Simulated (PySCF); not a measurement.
**C₄H₁₀Ge: NMR shifts and electronic excitations**

Wanted: the NMR shifts and electronic excitations of C₄H₁₀Ge (`C[C@@H]1C[C@@H]1[GeH3]`), by calculation.

The runs use PySCF 2.14.0, with density-fitted response routines of our own; the level of theory stands in each step. All values are computed, except where a source is named. Atoms are numbered from 0 throughout.

### Step 1. The molecule as given

15 atoms, charge 0, multiplicity 1; geometry from: GFN2-xTB, normal-mode sample at 1000 K. It lies 6.38 eV above the xTB minimum.

Bonds of the start (Å): C0–C1 1.56, C1–C2 1.42, C2–C3 1.65, C3–Ge4 2.02, C3–C1 1.48, C1–H8 1.11, C2–H9 1.18, C2–H10 1.07, C3–H11 1.06, Ge4–H12 1.48, Ge4–H13 1.66, Ge4–H14 1.45.

Some bonds of this displaced geometry are stretched far past the usual lengths or broken, so the values below are those of the distortion, not of the molecule at rest.

### Step 2. Chemical shifts: PBE0/pcSseg-1

Job settings and geometry (Å):

```
{"job": {"kind": "nmr", "xc": "PBE0", "basis": "pcSseg-1"}, "charge": 0, "multiplicity": 1}
C     -1.496214    -0.665976    -0.519652
C     -0.788447    -0.126728     0.760350
C     -0.515735     1.269709     0.810316
C      0.667011     0.124069     0.689446
Ge     1.759601    -0.171269    -0.981392
H     -0.432798    -1.596287    -1.097893
H     -2.708965    -1.331156     0.116943
H     -1.792838     0.706908    -1.328396
H     -0.843285    -0.760463     1.667694
H     -0.572530     1.963668     1.768869
H     -0.725632     1.919455    -0.010079
H      1.139609     0.002906     1.630609
H      3.098286     0.164473    -0.434443
H      2.189270    -1.744119    -1.272372
H      1.438129     0.823454    -1.988633
```

With the program's defaults for keys left out, this is: GIAO PBE0/pcSseg-1 NMR shielding, non-relativistic, gas phase.

Command:

```bash
$ OMP_NUM_THREADS=1 python probes_run.py task.json out
```

The driver reads the jobs from task.json and runs them one after another.

What it wrote:

```text
coarse grid: 52856 points
cycle   1  E = -2234.3903014072  dE = -5.541e-01  |g| = 8.800e-01  |ddm| = 3.346e+00
cycle   2  E = -2234.3549845707  dE =  3.532e-02  |g| = 9.138e-01  |ddm| = 9.994e-01
cycle   3  E = -2234.4513255328  dE = -9.634e-02  |g| = 1.151e-01  |ddm| = 6.907e-01
cycle   4  E = -2234.4540539285  dE = -2.728e-03  |g| = 4.525e-02  |ddm| = 1.492e-01
cycle   5  E = -2234.4545115053  dE = -4.576e-04  |g| = 8.728e-03  |ddm| = 4.826e-02
cycle   6  E = -2234.4545291502  dE = -1.764e-05  |g| = 3.746e-03  |ddm| = 1.101e-02
cycle   7  E = -2234.4545327471  dE = -3.597e-06  |g| = 8.484e-04  |ddm| = 3.449e-03
final grid: 111592 points
cycle   8  E = -2234.4544913163  dE =  2.065e-07  |g| = 1.390e-03  |ddm| = 2.959e-03
cycle   9  E = -2234.4544900939  dE =  1.222e-06  |g| = 2.508e-03  |ddm| = 3.256e-03
cycle  10  E = -2234.4544918405  dE = -1.747e-06  |g| = 1.747e-04  |ddm| = 2.065e-03
cycle  11  E = -2234.4544918467  dE = -6.251e-09  |g| = 2.670e-05  |ddm| = 1.716e-04
cycle  12  E = -2234.4544918469  dE = -1.446e-10  |g| = 6.485e-06  |ddm| = 2.742e-05
converged SCF energy = -2234.4544918469

GIAO shielding tensors (ppm)
atom      isotropic    diamagn.    paramagn.     s11        s22        s33       span
  0 C       18.317     248.096    -229.779    -18.788     24.946     48.794     67.582
  1 C      154.477     253.689     -99.212    133.600    138.376    191.454     57.853
  2 C      143.343     252.518    -109.175    100.193    136.883    192.953     92.760
  3 C      157.054     255.358     -98.304     99.290    148.251    223.622    124.333
  4 Ge    1610.539    2754.242   -1143.703   1428.519   1623.306   1779.791    351.272
  5 H       21.215      23.199      -1.984     17.218     20.415     26.011      8.794
  6 H       20.458      21.523      -1.065     17.753     18.728     24.892      7.139
  7 H       21.679      22.115      -0.435     18.565     20.173     26.300      7.735
  8 H       28.224      31.743      -3.519     20.388     26.932     37.352     16.965
  9 H       27.801      28.228      -0.427     22.681     24.110     36.612     13.931
 10 H       31.238      33.312      -2.074     25.885     30.955     36.875     10.991
 11 H       31.767      34.399      -2.632     23.318     29.579     42.405     19.087
 12 H       28.187      29.139      -0.952     21.697     23.063     39.801     18.105
 13 H       25.450      25.945      -0.495     19.951     21.149     35.252     15.301
 14 H       28.340      29.142      -0.801     20.337     23.687     40.996     20.659
```

Run time: 50 s. Hardware: 1 thread, shared host.

The references, computed at this level on geometries of the same kind, shield at (ppm): 1H TMS 31.72, 13C TMS 186.9, 73Ge GeMe4 1331. Their shielding less the atom's gives the shift. The references are single molecules in the gas phase. Each atom is listed at this fixed geometry, with no averaging over motion; a spectrum would average atoms that exchange fast.

```
atoms  σ (ppm)  δ (ppm)
   C0     18.3    168.6
   C2    143.3     43.6
   C1    154.5     32.4
   C3    157.1     29.9
   H6    20.46    11.26
   H5    21.21    10.50
   H7    21.68    10.04
  H13    25.45     6.27
   H9    27.80     3.92
  H12    28.19     3.53
   H8    28.22     3.49
  H14    28.34     3.38
  H10    31.24     0.48
  H11    31.77    -0.05
  Ge4     1611     -280
```

Charges from the same density, by scheme (e):

```
atoms  Mulliken    IAO  Hirshfeld  ESP fit
   C0     -0.37  -0.22      -0.05    -0.60
   C1     -0.12  -0.12      -0.08     0.33
   C2     -0.21  -0.26      -0.08    -0.60
   C3     -0.48  -0.38      -0.13    -0.22
  Ge4      0.25   0.41       0.28     0.13
```

Mayer bond orders: C0–C1 0.91, C1–C2 0.96, C2–C3 0.92, C3–Ge4 0.86, C3–C1 0.88.

Ring of atoms C1, C2, C3: NICS(0) -43.0, NICS(1) -8.8, NICS(1)zz -21.6 ppm.

In rings of three or four atoms NICS is ruled by the nearby σ bonds, so it says little on aromaticity.

### Step 3. Excited states and response: B3LYP/def2-SVPD

Settings changed since step 2:

```diff
@@ -1,2 +1,2 @@
-{"job": {"kind": "nmr", "xc": "PBE0", "basis": "pcSseg-1"}, "charge": 0, "multiplicity": 1}
+{"job": {"kind": "uv", "xc": "B3LYP", "basis": "def2-SVPD", "nstates": 5, "ntriplets": 2}, "charge": 0, "multiplicity": 1}
 C     -1.496214    -0.665976    -0.519652
```

Level: TDDFT B3LYP/def2-SVPD, vertical, gas phase, core orbitals frozen in the response.

What it wrote:

```text
coarse grid: 52856 points
cycle   1  E = -2234.7926318097  dE = -5.165e-01  |g| = 5.258e-01  |ddm| = 5.058e+00
cycle   2  E = -2234.7450823342  dE =  4.755e-02  |g| = 6.947e-01  |ddm| = 1.683e+00
cycle   3  E = -2234.8406016037  dE = -9.552e-02  |g| = 7.916e-02  |ddm| = 1.132e+00
cycle   4  E = -2234.8421022466  dE = -1.501e-03  |g| = 2.891e-02  |ddm| = 1.718e-01
cycle   5  E = -2234.8422556579  dE = -1.534e-04  |g| = 1.243e-02  |ddm| = 4.753e-02
cycle   6  E = -2234.8422991872  dE = -4.353e-05  |g| = 3.572e-03  |ddm| = 1.911e-02
cycle   7  E = -2234.8423025090  dE = -3.322e-06  |g| = 8.407e-04  |ddm| = 6.553e-03
final grid: 111592 points
cycle   8  E = -2234.8422440687  dE =  3.031e-07  |g| = 1.595e-03  |ddm| = 1.600e-02
cycle   9  E = -2234.8422419276  dE =  2.141e-06  |g| = 3.142e-03  |ddm| = 6.635e-03
cycle  10  E = -2234.8422448055  dE = -2.878e-06  |g| = 1.903e-04  |ddm| = 4.105e-03
cycle  11  E = -2234.8422448158  dE = -1.031e-08  |g| = 2.705e-05  |ddm| = 2.860e-04
cycle  12  E = -2234.8422448160  dE = -1.855e-10  |g| = 9.893e-06  |ddm| = 5.963e-05
converged SCF energy = -2234.8422448160

Static polarisability (au): isotropic 96.366, principal 81.883 92.456 114.759

Singlet excitations
state   eV       nm        f      main configurations
  1   4.6123    268.8   0.00607   H->L 0.99
  2   5.5852    222.0   0.01104   H-1->L 0.96
  3   5.6771    218.4   0.01427   H->L+1 0.95
  4   5.9457    208.5   0.04593   H-2->L 0.85, H->L+2 0.08
  5   6.1208    202.6   0.03580   H->L+2 0.87

Triplet excitations (Tamm-Dancoff, eV): 4.2409 4.4739
```

Run time: 65 s. Hardware: 1 thread, shared host.

The orbitals next to the gap, with their largest atomic shares:

```
orbital     eV                        atoms
 HOMO−3  -8.53   Ge4 19 %, C0 17 %, H7 12 %
 HOMO−2  -8.31  Ge4 26 %, H12 19 %, C0 15 %
 HOMO−1  -8.04    C1 19 %, C3 16 %, C2 15 %
   HOMO  -7.08    C3 34 %, C2 20 %, C1 15 %
   LUMO  -1.57    C0 32 %, H7 22 %, H6 15 %
 LUMO+1  -0.49  Ge4 26 %, H13 17 %, C0 16 %
 LUMO+2  -0.04   C0 20 %, H6 16 %, Ge4 11 %
```

With each of the 5 states as a Gaussian band of 0.4 eV half-width at 1/e, the curve within the window shown has maxima at 268 nm (ε 250), 208 nm (ε 3,600) L/(mol cm). Beyond the last state computed it falls off for lack of states. The curve at chosen wavelengths:

nm, ε (L/mol/cm) and a bar:
```
      193       1304 ###########
      198       2391 ####################
      202       3158 ##########################
      207       3616 ##############################
      211       3509 #############################
      216       2948 ########################
      221       2197 ##################
      225       1616 #############
      230       1017 ########
      234        666 #####
      239        380 ###
      244        234 ##
      248        188 #
      253        186 #
      257        205 #
      262        232 ##
      267        247 ##
      271        245 ##
      276        224 ##
      280        198 #
      285        159 #
      290        120 #
      294         92 #
      299         63 
      303         45 
      308         28
```

Ground-state properties from the same run:

```
           property  computed
  dipole moment (D)      0.90
polarisability (Å³)     14.28
 HOMO–LUMO gap (eV)      5.51
      −ε(HOMO) (eV)      7.08
```

### Step 4. Summary of results

```
                                 quantity                                                               value
   13C shifts against TMS (PBE0/pcSseg-1)                                         168.6, 43.6, 32.4, 29.9 ppm
    1H shifts against TMS (PBE0/pcSseg-1)  11.26, 10.50, 10.04, 6.27, 3.92, 3.53, 3.49, 3.38, 0.48, -0.05 ppm
73Ge shifts against GeMe4 (PBE0/pcSseg-1)                                                            -280 ppm
         lowest singlet (B3LYP/def2-SVPD)                                         4.61 eV (269 nm), f = 0.006
 brightest single state of those computed                                         state 4, 5.95 eV, f = 0.046
                           lowest triplet                                                             4.24 eV
```

In words: Shifts at one fixed geometry are not the observed spectrum, which averages over the motion. At PBE0/pcSseg-1: Shielding is most anisotropic at Ge4 (span 351 ppm, paramagnetic term -1144 ppm). The lowest singlet, at 4.61 eV, is HOMO→LUMO 0.99 and is weak; of the 5 states computed, the strongest absorption comes from state 4 at 5.95 eV. The lowest triplet lies 0.37 eV below the lowest singlet (triplets in Tamm-Dancoff, singlets in full TDDFT). Spin-orbit coupling is left out, which matters for shieldings and couplings at and beside the heavy atoms.
